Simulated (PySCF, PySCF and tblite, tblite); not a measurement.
# C₅H₆F₃NO: conformers and averaged spectra, part 2 of 4

PySCF and tblite. Atoms count from 0.

## 4. GFN2-xTB relaxation, conformer 5

Job settings and geometry (Å):

```
{"job": {"xc": "GFN2-xTB", "basis": "xTB", "kind": "relax"}, "charge": 0, "multiplicity": 1}
C      0.367300     1.850500    -0.968300
C     -0.049000     0.707900    -0.415200
O     -1.247700     0.187200    -0.847400
C     -2.100000    -0.296900     0.174200
F     -1.695500    -1.530100     0.589500
F     -3.362300    -0.414200    -0.300000
F     -2.121800     0.531000     1.242200
C      0.758900    -0.009700     0.614600
C      1.174100    -1.448100     0.368400
N      2.135600    -0.367000     0.295400
H     -0.245000     2.350200    -1.722800
H      1.291000     2.319400    -0.679100
H      0.577500     0.295800     1.647400
H      1.253500    -2.101900     1.222600
H      0.902300    -1.921600    -0.562300
H      2.353600    -0.143700    -0.670700
```

Output:

```text
step      E/eV     max force
  0    -949.72239    3.322
  1    -949.94397    0.843
  2    -949.96838    0.972
  3    -949.98289    0.285
  4    -949.98908    0.213
  5    -949.99562    0.269
  6    -949.99917    0.231
  7    -950.00267    0.125
  8    -950.00506    0.111
  9    -950.00667    0.091
 10    -950.00772    0.088
 11    -950.00880    0.080
 12    -950.00990    0.077
 13    -950.01078    0.062
 14    -950.01137    0.057
 15    -950.01192    0.063
 16    -950.01264    0.083
 17    -950.01347    0.076
 18    -950.01419    0.072
 19    -950.01477    0.059
 20    -950.01531    0.071
 21    -950.01587    0.064
 22    -950.01640    0.050
 23    -950.01685    0.055
 24    -950.01728    0.054
 25    -950.01776    0.064
 26    -950.01829    0.059
 27    -950.01883    0.055
 28    -950.01944    0.059
 29    -950.02026    0.079
 30    -950.02136    0.101
 31    -950.02250    0.089
 32    -950.02338    0.066
 33    -950.02409    0.065
 34    -950.02499    0.082
 35    -950.02643    0.116
 36    -950.02854    0.150
 37    -950.03100    0.132
 38    -950.03346    0.123
 39    -950.03574    0.125
 40    -950.03782    0.112
 41    -950.03981    0.116
 42    -950.04138    0.080
 43    -950.04187    0.142
 44    -950.04273    0.118
 45    -950.04365    0.063
 46    -950.04438    0.040
 47    -950.04508    0.054
 48    -950.04541    0.059
 49    -950.04577    0.056
 50    -950.04612    0.049
 51    -950.04659    0.050
 52    -950.04698    0.058
 53    -950.04741    0.064
 54    -950.04792    0.058
 55    -950.04852    0.060
 56    -950.04911    0.061
 57    -950.04961    0.045
 58    -950.05002    0.042
 59    -950.05041    0.053
 60    -950.05079    0.054
 61    -950.05119    0.044
 62    -950.05156    0.045
 63    -950.05187    0.040
 64    -950.05187    0.040
 65    -950.05198    0.036
 66    -950.05223    0.033
 67    -950.05229    0.027
 68    -950.05237    0.032
 69    -950.05252    0.026
 70    -950.05258    0.020
 71    -950.05265    0.019
 72    -950.05268    0.014
 73    -950.05271    0.014
 74    -950.05273    0.011
 75    -950.05275    0.011
 76    -950.05276    0.011
 77    -950.05278    0.011
 78    -950.05279    0.011
 79    -950.05281    0.010
 80    -950.05282    0.008
 81    -950.05284    0.010
 82    -950.05286    0.012
 83    -950.05288    0.013
 84    -950.05290    0.015
 85    -950.05293    0.015
 86    -950.05295    0.014
 87    -950.05298    0.014
 88    -950.05300    0.014
 89    -950.05304    0.017
 90    -950.05307    0.016
 91    -950.05309    0.009
 92    -950.05310    0.010
 93    -950.05312    0.011
 94    -950.05314    0.009
 95    -950.05315    0.011
 96    -950.05317    0.012
 97    -950.05320    0.016
 98    -950.05324    0.021
 99    -950.05329    0.019
100    -950.05334    0.021
101    -950.05338    0.021
102    -950.05343    0.020
103    -950.05350    0.022
104    -950.05358    0.023
105    -950.05364    0.018
106    -950.05369    0.016
107    -950.05373    0.017
108    -950.05378    0.021
109    -950.05383    0.019
110    -950.05387    0.019
111    -950.05391    0.017
112    -950.05397    0.024
113    -950.05410    0.031
114    -950.05422    0.030
115    -950.05436    0.033
116    -950.05455    0.037
117    -950.05334    0.211
118    -950.05483    0.034
119    -950.05497    0.029
120    -950.05483    0.149
121    -950.05538    0.025
122    -950.05553    0.030
123    -950.05465    0.224
124    -950.05598    0.029
125    -950.05623    0.033
126    -950.05502    0.270
127    -950.05677    0.028
128    -950.05702    0.030
129    -950.05693    0.173
130    -950.05751    0.036
131    -950.05770    0.041
132    -950.05792    0.142
133    -950.05842    0.039
134    -950.05869    0.038
135    -950.05934    0.075
136    -950.05962    0.044
137    -950.05994    0.038
138    -950.06048    0.056
139    -950.06084    0.064
140    -950.06111    0.041
141    -950.06142    0.044
142    -950.06174    0.067
143    -950.06209    0.049
144    -950.06274    0.053
145    -950.06357    0.110
146    -950.06402    0.090
147    -950.06452    0.046
148    -950.06489    0.103
149    -950.06531    0.079
150    -950.06569    0.047
151    -950.06621    0.060
152    -950.06657    0.040
153    -950.06707    0.055
154    -950.06736    0.065
155    -950.06757    0.037
156    -950.06774    0.031
157    -950.06805    0.030
158    -950.06824    0.034
159    -950.06852    0.028
160    -950.06870    0.021
161    -950.06884    0.021
162    -950.06893    0.020
163    -950.06897    0.027
164    -950.06903    0.013
165    -950.06906    0.012
166    -950.06909    0.011
167    -950.06912    0.012
168    -950.06915    0.010
169    -950.06917    0.008
170    -950.06918    0.009
171    -950.06919    0.009
172    -950.06920    0.008
173    -950.06921    0.006
174    -950.06922    0.006
175    -950.06922    0.005
176    -950.06923    0.006
177    -950.06924    0.006
178    -950.06924    0.005
179    -950.06924    0.005
180    -950.06925    0.006
181    -950.06925    0.007
182    -950.06926    0.008
183    -950.06927    0.006
184    -950.06927    0.007
185    -950.06928    0.007
186    -950.06929    0.007
187    -950.06929    0.007
188    -950.06930    0.007
189    -950.06930    0.008
190    -950.06931    0.007
191    -950.06932    0.006
192    -950.06933    0.006
193    -950.06934    0.009
194    -950.06936    0.012
195    -950.06939    0.017
196    -950.06945    0.020
197    -950.06952    0.022
198    -950.06963    0.025
199    -950.06976    0.027
200    -950.06991    0.039
201    -950.07010    0.049
202    -950.07031    0.040
203    -950.07054    0.041
204    -950.07077    0.043
205    -950.07102    0.043
206    -950.07110    0.083
207    -950.07108    0.132
208    -950.07159    0.033
209    -950.07174    0.021
210    -950.07180    0.077
211    -950.07205    0.024
212    -950.07211    0.023
213    -950.07222    0.020
214    -950.07227    0.015
215    -950.07231    0.012
216    -950.07233    0.011
217    -950.07235    0.010
218    -950.07237    0.008
219    -950.07238    0.008
220    -950.07239    0.009
221    -950.07240    0.008
222    -950.07241    0.008
223    -950.07242    0.008
224    -950.07242    0.005
225    -950.07243    0.006
226    -950.07243    0.005
227    -950.07244    0.007
228    -950.07244    0.007
229    -950.07245    0.006
230    -950.07245    0.005
231    -950.07245    0.005
232    -950.07246    0.006
233    -950.07246    0.004
234    -950.07247    0.004
235    -950.07247    0.005
236    -950.07247    0.004
237    -950.07247    0.004
```

Relaxing gained 0.350 eV and moved the atoms by 0.65 Å on average (rms).

## 5. Shieldings, conformer 1: WP04/pcSseg-1 in tetrahydrofuran

Job settings and geometry (Å):

```
{"job": {"xc": "WP04", "basis": "pcSseg-1", "solvent": "tetrahydrofuran", "kind": "nmr", "pop": true}, "charge": 0, "multiplicity": 1}
C      0.185315     1.769142     0.608292
C     -0.054340     0.506589     0.296231
O      0.881543    -0.370073    -0.296170
C      2.088188     0.056085    -0.607156
F      2.761654    -0.949850    -1.159507
F      2.814130     0.477010     0.440594
F      2.105944     1.064959    -1.493084
C     -1.336821    -0.192571     0.531447
C     -1.866357    -1.149754    -0.479823
N     -1.376869    -1.614498     0.789685
H      1.121640     2.266346     0.436124
H     -0.593513     2.352971     1.060816
H     -2.046131     0.389422     1.107411
H     -2.938290    -1.213191    -0.607035
H     -1.288342    -1.324581    -1.378907
H     -0.465350    -2.059061     0.739672
```

Output:

```text
coarse grid: 14560 points
cycle   1  E = -635.4171149446  dE =  1.854e+00  |g| = 1.534e+00  |ddm| = 3.714e+00
cycle   2  E = -634.9288579033  dE =  4.883e-01  |g| = 2.357e+00  |ddm| = 1.844e+00
cycle   3  E = -635.7799875534  dE = -8.511e-01  |g| = 1.531e-01  |ddm| = 1.156e+00
cycle   4  E = -635.7842284673  dE = -4.241e-03  |g| = 7.150e-02  |ddm| = 1.642e-01
cycle   5  E = -635.7851343798  dE = -9.059e-04  |g| = 3.278e-02  |ddm| = 6.875e-02
cycle   6  E = -635.7853359118  dE = -2.015e-04  |g| = 7.009e-03  |ddm| = 2.386e-02
cycle   7  E = -635.7853467661  dE = -1.085e-05  |g| = 2.200e-03  |ddm| = 6.034e-03
cycle   8  E = -635.7853477326  dE = -9.665e-07  |g| = 5.079e-04  |ddm| = 1.633e-03
final grid: 145288 points
cycle   9  E = -635.9073912894  dE = -1.003e-04  |g| = 1.059e-02  |ddm| = 4.766e-02
cycle  10  E = -635.9073747488  dE =  1.654e-05  |g| = 1.458e-02  |ddm| = 1.564e-02
cycle  11  E = -635.9074127910  dE = -3.804e-05  |g| = 1.287e-03  |ddm| = 8.701e-03
cycle  12  E = -635.9074130913  dE = -3.003e-07  |g| = 3.586e-04  |ddm| = 1.012e-03
cycle  13  E = -635.9074131091  dE = -1.784e-08  |g| = 1.593e-04  |ddm| = 2.918e-04
cycle  14  E = -635.9074131137  dE = -4.562e-09  |g| = 4.294e-05  |ddm| = 1.205e-04
cycle  15  E = -635.9074131141  dE = -3.986e-10  |g| = 1.488e-05  |ddm| = 3.823e-05
converged SCF energy = -635.9074131141

GIAO shielding tensors (ppm)
atom      isotropic    diamagn.    paramagn.     s11        s22        s33       span
  0 C       73.007     257.530    -184.523    -26.673     90.067    155.627    182.300
  1 C       11.793     255.153    -243.360    -93.601     54.515     74.464    168.065
  2 O      160.952     408.667    -247.715    122.881    173.852    186.122     63.241
  3 C       40.236     239.775    -199.539     34.463     34.953     51.292     16.829
  4 F      239.118     472.643    -233.524    167.925    184.742    364.688    196.763
  5 F      240.703     474.998    -234.296    155.012    208.048    359.048    204.036
  6 F      241.438     475.753    -234.314    155.508    208.414    360.393    204.885
  7 C      140.768     250.261    -109.493     98.383    127.153    196.768     98.385
  8 C      146.932     254.722    -107.790    110.559    145.192    185.045     74.486
  9 N      220.377     322.864    -102.488    145.125    245.820    270.186    125.061
 10 H       26.849      31.376      -4.527     23.918     25.089     31.540      7.622
 11 H       26.676      31.473      -4.797     24.830     25.084     30.113      5.283
 12 H       29.521      31.220      -1.699     22.385     28.084     38.094     15.709
 13 H       30.174      28.879       1.295     24.433     26.400     39.689     15.255
 14 H       29.791      32.660      -2.869     23.964     29.698     35.711     11.747
 15 H       30.716      34.458      -3.742     23.380     27.780     40.989     17.608
```

Wall time 30 s (1 thread of Intel Xeon 6975P-C, shared host); peak memory 1.1 GiB.

Key values: HOMO -8.21 eV, LUMO -2.28 eV; dipole 2.17 D.

Orbitals, density, ELF and potential are computed afterwards from the orbital file.

Frontier orbitals at WP04/pcSseg-1, with the share of their density that lies nearest to each atom:

```csv
orbital,energy (eV),lies on
HOMO,-8.21,"N9 36 %; C0 18 %; C1, C7, C8 about 9 % each"
LUMO,-2.28,"C0, C1 about 31 % each; H10, H11 about 8 % each"
```

ELF in a plane through or near 9 of the atoms.

Ten even steps from ' ' (0.00) to '@' (1.00):
```
                                                        
                                                        
                                                        
                      --%%@@%%..                        
                      ##@@@@@@##                        
              ++@@%%++##@@@@@@==  --%%##..              
            ..@@@@@@@@::--**==  ::@@@@@@##              
              ..%%@@%%--**##==::++@@@@@@--              
                  ::--**%%..::%%====%%==                
          ......      ::==::--@@--..++::                
          ..::--==--++######--::::++++==----..          
            ..--::%%##**++%%++    --####++::            
              ::++--==**%%%%**    ::++**--              
          ..==##**##--  ::++::      ....                
          ::**%%++%%##..                                
            ::==++++==..                                
                                                        
                                                        
                                                        
                                                        
```
The map spans 11.4 Å across and 10.5 Å up, centred on the molecule. Atoms in the plane (x, y in Å): C0 (-0.8, 1.7), C1 (-0.1, 0.6), O2 (-0.7, -0.7), C3 (-2.0, -0.9), F4 (-2.2, -2.2), C7 (1.3, 0.5), H10 (-1.9, 1.7), H11 (-0.3, 2.6), H12 (1.8, 1.5).

log10 of the density (e/Å³) in the same plane.

Values, 10 rows by 14 columns:
```
-4.0 -4.0 -4.0 -4.0 -4.0 -4.0 -4.0 -4.0 -4.0 -4.0 -4.0 -4.0 -4.0 -4.0
-4.0 -4.0 -4.0 -4.0 -3.9 -3.1 -2.5 -2.7 -3.6 -4.0 -4.0 -4.0 -4.0 -4.0
-4.0 -4.0 -4.0 -3.4 -2.2 -1.5 -0.5 -0.8 -2.2 -2.8 -3.4 -4.0 -4.0 -4.0
-4.0 -4.0 -3.8 -2.3 -0.6  0.2  0.7 -0.5 -1.0 -0.5 -1.7 -3.4 -4.0 -4.0
-4.0 -4.0 -2.8 -1.8 -1.2 -0.6  0.3  0.3  0.2  0.1 -1.3 -2.5 -3.4 -4.0
-4.0 -4.0 -1.7 -0.6 -0.1 -0.1  0.6 -0.2 -0.3  0.2 -0.4 -1.4 -2.6 -4.0
-4.0 -4.0 -2.3 -1.1  0.2  0.0  0.3 -0.6 -1.2 -0.4 -0.8 -1.9 -3.0 -4.0
-4.0 -4.0 -2.3 -0.7  1.0 -0.2 -1.9 -2.4 -2.6 -2.2 -2.5 -3.3 -4.0 -4.0
-4.0 -4.0 -4.0 -2.5 -1.8 -2.2 -3.8 -4.0 -4.0 -4.0 -4.0 -4.0 -4.0 -4.0
-4.0 -4.0 -4.0 -4.0 -4.0 -4.0 -4.0 -4.0 -4.0 -4.0 -4.0 -4.0 -4.0 -4.0
```
The map spans 11.4 Å across and 10.5 Å up, centred on the molecule. Atoms in the plane (x, y in Å): C0 (-0.8, 1.7), C1 (-0.1, 0.6), O2 (-0.7, -0.7), C3 (-2.0, -0.9), F4 (-2.2, -2.2), C7 (1.3, 0.5), H10 (-1.9, 1.7), H11 (-0.3, 2.6), H12 (1.8, 1.5).

On the surface of density 0.002 e/bohr³ the electrostatic potential runs from -1.67 V near N9 to 1.38 V near H11.

## 6. Single-point energy, conformer 1: B3LYP/def2-SVP in tetrahydrofuran

The job, as its differences from that of step 5:

```diff
@@ -1,2 +1,2 @@
-{"job": {"xc": "WP04", "basis": "pcSseg-1", "solvent": "tetrahydrofuran", "kind": "nmr", "pop": true}, "charge": 0, "multiplicity": 1}
+{"job": {"xc": "B3LYP", "basis": "def2-SVP", "solvent": "tetrahydrofuran", "kind": "sp"}, "charge": 0, "multiplicity": 1}
 C      0.185315     1.769142     0.608292
```

Output:

```text
coarse grid: 14560 points
cycle   1  E = -622.8091698126  dE =  1.837e+00  |g| = 1.099e+00  |ddm| = 4.439e+00
cycle   2  E = -622.5917127313  dE =  2.175e-01  |g| = 1.605e+00  |ddm| = 1.889e+00
cycle   3  E = -623.0246604067  dE = -4.329e-01  |g| = 8.391e-02  |ddm| = 1.128e+00
cycle   4  E = -623.0255391143  dE = -8.787e-04  |g| = 5.821e-02  |ddm| = 1.272e-01
cycle   5  E = -623.0262018070  dE = -6.627e-04  |g| = 1.402e-02  |ddm| = 5.893e-02
cycle   6  E = -623.0262418624  dE = -4.006e-05  |g| = 4.226e-03  |ddm| = 1.592e-02
cycle   7  E = -623.0262462596  dE = -4.397e-06  |g| = 7.409e-04  |ddm| = 4.415e-03
final grid: 145288 points
cycle   8  E = -623.1228369973  dE = -5.548e-05  |g| = 6.494e-03  |ddm| = 4.101e-02
cycle   9  E = -623.1228331456  dE =  3.852e-06  |g| = 8.109e-03  |ddm| = 1.147e-02
cycle  10  E = -623.1228453704  dE = -1.222e-05  |g| = 6.317e-04  |ddm| = 6.194e-03
cycle  11  E = -623.1228454450  dE = -7.450e-08  |g| = 2.083e-04  |ddm| = 7.257e-04
cycle  12  E = -623.1228454531  dE = -8.182e-09  |g| = 8.595e-05  |ddm| = 2.638e-04
cycle  13  E = -623.1228454548  dE = -1.681e-09  |g| = 2.162e-05  |ddm| = 9.313e-05
cycle  14  E = -623.1228454549  dE = -1.019e-10  |g| = 3.955e-06  |ddm| = 2.130e-05
converged SCF energy = -623.1228454549
```

Run time: 8.8 s. Hardware: 1 thread of Intel Xeon 6975P-C, shared host; peak memory 0.88 GiB.

Key values: HOMO -6.65 eV, LUMO -0.09 eV; dipole 1.67 D.

## 7. Shieldings, conformer 2: WP04/pcSseg-1 in tetrahydrofuran

Job settings and geometry (Å):

```
{"job": {"xc": "WP04", "basis": "pcSseg-1", "solvent": "tetrahydrofuran", "kind": "nmr", "pop": false}, "charge": 0, "multiplicity": 1}
C      0.462100     0.982904     0.829143
C      0.187477     0.050665    -0.069122
O      1.138374    -0.802111    -0.658580
C      2.407878    -0.725238    -0.311186
F      3.093336    -1.638493    -0.990023
F      2.639350    -0.959494     0.992203
F      2.982503     0.461323    -0.571106
C     -1.147172    -0.264621    -0.632357
C     -2.351427    -0.276329     0.242354
N     -2.171377     0.745629    -0.753484
H      1.446990     1.188459     1.203275
H     -0.328643     1.588075     1.234093
H     -1.101165    -0.965699    -1.457080
H     -3.137118    -0.987016     0.026383
H     -2.227278    -0.042916     1.293077
H     -1.901428     1.653806    -0.389002
```

Output:

```text
coarse grid: 14560 points
cycle   1  E = -635.4105985009  dE =  1.859e+00  |g| = 1.536e+00  |ddm| = 3.721e+00
cycle   2  E = -634.9172396218  dE =  4.934e-01  |g| = 2.363e+00  |ddm| = 1.858e+00
cycle   3  E = -635.7747586095  dE = -8.575e-01  |g| = 1.550e-01  |ddm| = 1.166e+00
cycle   4  E = -635.7788647976  dE = -4.106e-03  |g| = 8.064e-02  |ddm| = 1.723e-01
cycle   5  E = -635.7800324446  dE = -1.168e-03  |g| = 3.495e-02  |ddm| = 7.554e-02
cycle   6  E = -635.7802708976  dE = -2.385e-04  |g| = 7.152e-03  |ddm| = 2.516e-02
cycle   7  E = -635.7802822762  dE = -1.138e-05  |g| = 2.165e-03  |ddm| = 6.142e-03
cycle   8  E = -635.7802831596  dE = -8.834e-07  |g| = 4.949e-04  |ddm| = 1.530e-03
final grid: 145288 points
cycle   9  E = -635.9033943001  dE = -1.053e-04  |g| = 1.078e-02  |ddm| = 4.864e-02
cycle  10  E = -635.9033758947  dE =  1.841e-05  |g| = 1.499e-02  |ddm| = 1.617e-02
cycle  11  E = -635.9034170448  dE = -4.115e-05  |g| = 1.414e-03  |ddm| = 9.182e-03
cycle  12  E = -635.9034174050  dE = -3.602e-07  |g| = 4.337e-04  |ddm| = 1.145e-03
cycle  13  E = -635.9034174321  dE = -2.712e-08  |g| = 1.841e-04  |ddm| = 3.651e-04
cycle  14  E = -635.9034174387  dE = -6.644e-09  |g| = 4.998e-05  |ddm| = 1.469e-04
cycle  15  E = -635.9034174393  dE = -5.728e-10  |g| = 1.608e-05  |ddm| = 4.369e-05
converged SCF energy = -635.9034174393

GIAO shielding tensors (ppm)
atom      isotropic    diamagn.    paramagn.     s11        s22        s33       span
  0 C       80.634     261.139    -180.505    -18.237     92.443    167.696    185.934
  1 C        7.409     257.425    -250.016    -98.671     50.129     70.770    169.441
  2 O      145.342     404.725    -259.383    105.459    158.875    171.693     66.235
  3 C       41.043     239.165    -198.122     35.663     36.706     50.760     15.096
  4 F      239.815     470.031    -230.216    169.074    186.318    364.052    194.979
  5 F      241.171     476.327    -235.156    154.214    208.527    360.773    206.559
  6 F      241.382     475.550    -234.168    154.338    208.915    360.893    206.555
  7 C      141.888     247.771    -105.884     99.320    129.254    197.090     97.770
  8 C      139.922     255.134    -115.212    105.240    130.550    183.976     78.736
  9 N      205.512     322.826    -117.314    117.375    230.978    268.183    150.807
 10 H       27.075      32.538      -5.464     23.936     25.914     31.374      7.438
 11 H       27.429      34.275      -6.846     24.770     25.691     31.825      7.055
 12 H       29.705      31.087      -1.382     22.299     29.443     37.372     15.073
 13 H       29.956      28.833       1.123     24.512     26.160     39.195     14.683
 14 H       29.939      32.537      -2.598     25.106     28.990     35.721     10.615
 15 H       31.235      33.874      -2.638     25.744     27.225     40.737     14.994
```

Run time: 23 s. Hardware: 1 thread of Intel Xeon 6975P-C, shared host; peak memory 1.2 GiB.

In short: HOMO -8.14 eV, LUMO -2.40 eV; dipole 3.09 D.

(Continued in part 3 of 4.)
